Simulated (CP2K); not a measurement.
# PM3 run of BH2O2F (SMILES OB(O)F)

What is the vertical electron affinity of BH2O2F at PM3? 

The results are computed with CP2K 2026.2.

3 further runs of the same task are left out: 3 that didn't finish.

## Step 1: Starting point

The species is BH2O2F (6 atoms), meant as a singlet with charge 0. As SMILES, `OB(O)F`. The shape is that of a PBE0-D4/def2-TZVP optimisation. This is one conformer, not always the lowest.

Bond lengths: O1–B2 1.361 Å, B2–O3 1.351 Å, B2–F4 1.333 Å, O1–H5 0.960 Å, O3–H6 0.960 Å. Angles: O1–B2–O3 121.6°, O1–B2–F4 120.5°, O3–B2–F4 117.9°, B2–O1–H5 113.1°, B2–O3–H6 112.5°.

## Step 2: The energy at PM3

molecule.pdb

```
HETATM    1 O    MOL A   1      -0.478   0.971  -0.208  1.00  0.00           O
HETATM    2 B    MOL A   1      -0.024  -0.308  -0.106  1.00  0.00           B
HETATM    3 O    MOL A   1       0.989  -0.635   0.726  1.00  0.00           O
HETATM    4 F    MOL A   1      -0.573  -1.281  -0.833  1.00  0.00           F
HETATM    5 H    MOL A   1      -1.199   1.066  -0.834  1.00  0.00           H
HETATM    6 H    MOL A   1       1.326   0.122   1.210  1.00  0.00           H
END
```

run.inp

```
&GLOBAL
    PROJECT_NAME run
    RUN_TYPE ENERGY
    PRINT_LEVEL MEDIUM
&END
&FORCE_EVAL
    METHOD QUICKSTEP
    &DFT
        CHARGE 0
        MULTIPLICITY 1
        &QS
            METHOD PM3
            EPS_DEFAULT 1.0E-10
            &SE
                &COULOMB
                    CUTOFF [angstrom] 50
                    RC_RANGE [angstrom] 0
                &END
                &EXCHANGE
                    CUTOFF [angstrom] 50
                    RC_RANGE [angstrom] 0
                &END
            &END
        &END
        &POISSON
            PERIODIC NONE
            POISSON_SOLVER ANALYTIC
        &END
        &SCF
            SCF_GUESS ATOMIC
            EPS_SCF 1.0E-07
            MAX_SCF 50
            &OT ON
                MINIMIZER DIIS
                PRECONDITIONER FULL_ALL
            &END
            &OUTER_SCF
                EPS_SCF 1.0E-07
                MAX_SCF 8
            &END
        &END
        &PRINT
            &MOMENTS
                PERIODIC F
                REFERENCE COM
                MAX_MOMENT 1
            &END
            &MO_CUBES
                NLUMO 3
                NHOMO -1
                WRITE_CUBE F
            &END
            &HIRSHFELD OFF
            &END
        &END
    &END
    &SUBSYS
        &CELL
            ABC [angstrom] 10.5 10.3 10
            PERIODIC NONE
        &END
        &TOPOLOGY
            COORD_FILE_NAME molecule.pdb
            COORD_FILE_FORMAT PDB
            CONN_FILE_FORMAT OFF
            &CENTER_COORDINATES
            &END
        &END
    &END
&END
```

Run with:

```
$ OMP_NUM_THREADS=1 cp2k.psmp run.inp > run.out
```

The log of the run:

```text
CP2K| version string:                                       CP2K version 2026.2
[...]
 GLOBAL| Method name                                                        CP2K
[...]
 GLOBAL| Run type                                                         ENERGY
[...]
                             - Atoms:                                          6
[...]
                             - Spherical basis functions:                     18
[...]
 Number of electrons:                                                         24
[...]
     1 OT DIIS     0.15E+00    0.0     0.50680183       -37.7574990312 -3.78E+01
[...]
     9 OT DIIS     0.15E+00    0.0     0.00000004       -41.2102846162 -1.39E-12
  *** SCF run converged in     9 steps ***
  Core-core repulsion energy [eV]:                           1431.99947877451064
  Core Hamiltonian energy [eV]:                             -1904.26848489249255
  Two-electron integral energy [eV]:                        -1298.23973482247379
  Electronic energy [eV]:                                   -2553.38835230372979
  Total energy [eV]:                                        -1121.38887352921893
  Atomic reference energy [eV]:                              1110.84587106291406
  Heat of formation [kcal/mol]:                              -243.12743192899495
[...]
 SE_DIPOLE| Moment [Debye]          0.38316312      -1.55622961      -0.02863378
 SE_DIPOLE| Derivative [a.u.]       0.00000000       0.00000000       0.00000000
 *** WARNING in qs_scf_post_se.F:140 :: Printing of MO cube files not ***
 *** implemented for Semi-Empirical method.                           ***
 ENERGY| Total FORCE_EVAL ( QS ) energy [hartree]            -41.210284616195004
[...]
```

Wall time 0.54 s (1 thread of Arm Neoverse V2, shared host).

## Step 3: The doublet anion, same level

molecule.pdb is that of step 2.

calc.inp

```
&FORCE_EVAL
  METHOD QS
  &DFT
    CHARGE -1
    MULTIPLICITY 2
    UNRESTRICTED_KOHN_SHAM T
    &QS
      METHOD PM3
      EPS_DEFAULT 1.0E-10
      &SE
        &COULOMB
          CUTOFF [angstrom] 50
          RC_RANGE [angstrom] 0
        &END
        &EXCHANGE
          CUTOFF [angstrom] 50
          RC_RANGE [angstrom] 0
        &END
      &END
    &END
    &POISSON
      PERIODIC NONE
      POISSON_SOLVER ANALYTIC
    &END
    &SCF
      SCF_GUESS ATOMIC
      EPS_SCF 1.0E-07
      MAX_SCF 50
      &OT
        MINIMIZER DIIS
        PRECONDITIONER FULL_ALL
      &END
      &OUTER_SCF
        EPS_SCF 1.0E-07
        MAX_SCF 8
      &END
    &END
    &PRINT
      &MOMENTS
        PERIODIC F
        REFERENCE COM
        MAX_MOMENT 1
      &END
      &MO_CUBES
        NLUMO 3
        NHOMO -1
        WRITE_CUBE F
      &END
      &HIRSHFELD OFF
      &END
    &END
  &END
  &SUBSYS
    &CELL
      ABC 10.5 10.3 10
      PERIODIC NONE
    &END
    &TOPOLOGY
      COORD_FILE_NAME molecule.pdb
      COORD_FILE_FORMAT PDB
      CONN_FILE_FORMAT OFF
      &CENTER_COORDINATES
      &END
    &END
  &END
&END

&GLOBAL
  PROJECT calc
  RUN_TYPE ENERGY
  PRINT_LEVEL MEDIUM
&END
```

Run with:

```
$ OMP_NUM_THREADS=1 cp2k.psmp -i calc.inp -o calc.out
```

The log of the run:

```text
CP2K| version string:                                       CP2K version 2026.2
[...]
 GLOBAL| Method name                                                        CP2K
[...]
 GLOBAL| Run type                                                         ENERGY
[...]
                             - Atoms:                                          6
[...]
                             - Spherical basis functions:                     18
[...]
 Number of electrons:                                                         13
[...]
     1 OT DIIS     0.15E+00    0.0     0.24726262       -37.7653115149 -3.78E+01
[...]
     8 OT DIIS     0.15E+00    0.0     0.00000006       -41.2051261774 -1.01E-11
  *** SCF run converged in     8 steps ***
  Core-core repulsion energy [eV]:                           1431.99947877451064
  Core Hamiltonian energy [eV]:                             -1925.60592793357364
  Two-electron integral energy [eV]:                        -1255.28411222329737
  Electronic energy [eV]:                                   -2553.24798404522244
  Total energy [eV]:                                        -1121.24850527071203
  Atomic reference energy [eV]:                              1110.84587106291406
  Heat of formation [kcal/mol]:                              -239.89046273314804
[...]
 SE_DIPOLE| Moment [Debye]          0.31899775      -1.18995357       0.00359444
 SE_DIPOLE| Derivative [a.u.]       0.00000000       0.00000000       0.00000000
 *** WARNING in qs_scf_post_se.F:140 :: Printing of MO cube files not ***
 *** implemented for Semi-Empirical method.                           ***
 ENERGY| Total FORCE_EVAL ( QS ) energy [hartree]            -41.205126177386930
[...]
```

Wall time 0.85 s (1 thread of Arm Neoverse V2, shared host).

## Step 4: Results

Level: PM3.

| quantity | value |
| --- | --- |
| singlet BH2O2F: total energy | -41.21028 Eh |
| singlet BH2O2F: dipole moment | 1.60 D |
| singlet BH2O2F: heat of formation | -243.1 kcal/mol |
| doublet anion: total energy | -41.20513 Eh |
| doublet anion: heat of formation | -239.9 kcal/mol |
| vertical electron affinity (to the doublet anion) | -0.140 eV |

What this shows: The anion lies 0.14 eV (13.5 kJ/mol) above the neutral: the electron isn't bound at this level.
